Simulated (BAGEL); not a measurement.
# SiH3O2 (SMILES [O][SiH2]O) at UHF/def2-TZVP (density fitting with qzvpp-jkfit)

Aim: the electronic atomisation energy of SiH3O2 at UHF/def2-TZVP (density fitting with qzvpp-jkfit), from 4 runs. 

Program for the calculation: BAGEL 1.2.2.

17 further runs of the same task are left out: 17 set aside as unsound or not needed.

### Step 1. The system as given

SiH3O2 has 6 atoms, charge 0, and is taken as a doublet. SMILES: `[O][SiH2]O`. The coordinates come from a PBE0-D4/def2-TZVP relaxation. This is one conformer, not always the lowest.

Bond lengths: O1–Si2 1.647 Å, Si2–O3 1.632 Å, Si2–H4 1.494 Å, Si2–H5 1.479 Å, O3–H6 0.959 Å. Angles: O1–Si2–O3 117.2°, O1–Si2–H4 98.3°, O1–Si2–H5 110.2°, O3–Si2–H4 112.7°, O3–Si2–H5 105.0°, Si2–O3–H6 119.0°, H4–Si2–H5 113.8°.

### Step 2. A single-point energy at UHF/def2-TZVP (density fitting with qzvpp-jkfit)

Input file hf.json:

```json
{ "bagel": [

{
  "title": "molecule",
  "basis": "def2-tzvp.json",
  "df_basis": "qzvpp-jkfit",
  "angstrom": "true",
  "geometry": [
    { "atom": "O", "xyz": [      -1.671900,      -0.490300,       0.111200 ] },
    { "atom": "Si", "xyz": [      -0.205500,       0.160400,      -0.263400 ] },
    { "atom": "O", "xyz": [       0.949700,       0.110200,       0.888500 ] },
    { "atom": "H", "xyz": [       0.117000,      -0.700300,      -1.441700 ] },
    { "atom": "H", "xyz": [      -0.353500,       1.594200,      -0.594000 ] },
    { "atom": "H", "xyz": [       1.206400,      -0.738300,       1.253100 ] }
  ]
},

{
  "title": "uhf",
  "nopen": 1
},

{
  "title": "print",
  "file": "orbitals.molden",
  "orbitals": "true"
}

]}
```

The basis set def2-TZVP is read from a file made from the Basis Set Exchange's data (not shown).

Launch:

```bash
$ BAGEL_NUM_THREADS=1 BAGEL hf.json > hf.out
```

Log:

```text
* using 1 threads per process

  ===============================================================
  ===============================================================

  *** Geometry ***

  { "atom" : "O", "xyz" : [     -3.159433,     -0.926533,      0.210138 ] },
  { "atom" : "Si", "xyz" : [     -0.388339,      0.303112,     -0.497754 ] },
  { "atom" : "O", "xyz" : [      1.794673,      0.208248,      1.679022 ] },
  { "atom" : "H", "xyz" : [      0.221098,     -1.323375,     -2.724418 ] },
  { "atom" : "H", "xyz" : [     -0.668018,      3.012601,     -1.122497 ] },
  { "atom" : "H", "xyz" : [      2.279766,     -1.395185,      2.368016 ] },

  Number of auxiliary basis functions:      336

  Since a DF basis is specified, we compute 2- and 3-index integrals:
    o Being stored without compression. Storage requirement is 0.037 GB

  Number of basis functions:      117
  Number of electrons      :       33

    * METHOD: MOLECULE                             0.15

  *** Open-shell HF ***

  === Nuclear Repulsion ===
   110.7352561262

      * DIIS with orbital gradients will be used.

  === UHF iteration (def2-tzvp.json) ===
      0       -439.88045998          0.06308402           0.11
      1       -439.90374646          0.06631912           0.11
      2       -439.95166092          0.06121490           0.11
      3       -440.48002548          0.00783418           0.11
      4       -440.50837680          0.00477830           0.11
      5       -440.52060641          0.00227811           0.11
      6       -440.52493946          0.00088833           0.11
      7       -440.52523511          0.00032187           0.11
      8       -440.52538983          0.00014696           0.11
      9       -440.52545230          0.00012054           0.11
     10       -440.52549589          0.00009699           0.11
     11       -440.52552206          0.00007885           0.11
     12       -440.52554399          0.00006791           0.11
     13       -440.52556417          0.00006237           0.11
     14       -440.52557631          0.00005951           0.11
     15       -440.52559378          0.00005529           0.11
     16       -440.52563174          0.00004130           0.11
     17       -440.52566649          0.00003024           0.11
     18       -440.52567436          0.00002102           0.11
     19       -440.52568557          0.00001382           0.11
     20       -440.52568687          0.00001105           0.11
     21       -440.52568779          0.00000915           0.11
     22       -440.52568776          0.00000600           0.11
     23       -440.52568809          0.00000450           0.11
     24       -440.52568839          0.00000288           0.11
     25       -440.52568851          0.00000134           0.11
     26       -440.52568852          0.00000029           0.11
     27       -440.52568852          0.00000013           0.11
     28       -440.52568852          0.00000004           0.11
     29       -440.52568852          0.00000003           0.11
     30       -440.52568852          0.00000002           0.11
     31       -440.52568852          0.00000001           0.11
     32       -440.52568852          0.00000001           0.11
    * SCF iteration converged.

    * S^2 (UHF) is 0.7578

    * Permanent dipole moment:
           (   -0.484515,     0.302172,    -0.004579) a.u.

    * METHOD: UHF                                  3.77

    * METHOD: PRINT                                0.02

  ===============================================================
```

It took 4.2 s on 1 thread of Arm Neoverse V2, shared host; peak memory 0.11 GiB.

### Step 3. The H atom at the same level

Input file job.json:

```json
{ "bagel" : [

{
  "title" : "molecule",
  "basis" : "def2-tzvp.json",
  "df_basis" : "qzvpp-jkfit",
  "angstrom" : true,
  "geometry" : [
    { "atom" : "H", "xyz" : [    0.000000,    0.000000,    0.000000 ] }
  ]
},
{ "title" : "uhf", "nopen" : 1 },
{ "title" : "print", "file" : "orbitals.molden", "orbitals" : true }

]}
```

The basis set def2-TZVP is read from a file made from the Basis Set Exchange's data (not shown).

Run the same way, it converges to -0.49981 Eh (log not shown).

### Step 4. The O atom, same level

Input file hf.json:

```json
{ "bagel": [

{
  "title": "molecule",
  "basis": "def2-tzvp.json",
  "df_basis": "qzvpp-jkfit",
  "angstrom": "true",
  "geometry": [
    { "atom": "O", "xyz": [    0.000000,    0.000000,    0.000000 ] }
  ]
},
{
  "title": "uhf",
  "nopen": 2
},
{
  "title": "print",
  "file": "orbitals.molden",
  "orbitals": "true"
}

]}
```

The basis set def2-TZVP is read from a file made from the Basis Set Exchange's data (not shown).

Run the same way, it converges to -74.81562 Eh (log not shown).

### Step 5. The Si atom, same level

Input file hf.json:

```json
{ "bagel": [

{
  "title": "molecule",
  "basis": "def2-tzvp.json",
  "df_basis": "qzvpp-jkfit",
  "angstrom": true,
  "geometry": [
    { "atom": "Si", "xyz": [       0.000000,       0.000000,       0.000000 ] }
  ]
},

{
  "title": "uhf",
  "nopen": 2
},

{
  "title": "print",
  "file": "orbitals.molden",
  "orbitals": true
}

]}
```

The basis set def2-TZVP is read from a file made from the Basis Set Exchange's data (not shown).

Run the same way, it converges to -288.85080 Eh (log not shown).

### Step 6. Outcome

At UHF/def2-TZVP (density fitting with qzvpp-jkfit):

| quantity | value |
| --- | --- |
| molecule: total energy | -440.52569 Eh |
| molecule: dipole moment | 1.45 D |
| molecule: ⟨S²⟩ | 0.758 |
| H atom: total energy | -0.49981 Eh |
| H atom: dipole moment | 0.00 D |
| H atom: ⟨S²⟩ | 0.750 |
| O atom: total energy | -74.81562 Eh |
| O atom: dipole moment | 0.00 D |
| O atom: ⟨S²⟩ | 2.008 |
| Si atom: total energy | -288.85080 Eh |
| Si atom: dipole moment | 0.00 D |
| Si atom: ⟨S²⟩ | 2.015 |
| electronic atomisation energy | 14.809 eV |

In words: Taking the molecule apart into free atoms costs 14.81 eV (1429 kJ/mol), before zero-point energy and without spin-orbit coupling. Hartree–Fock lacks the correlation of the bonding pairs, which as a rule makes this value much too low; in minimal bases other errors can mask that.
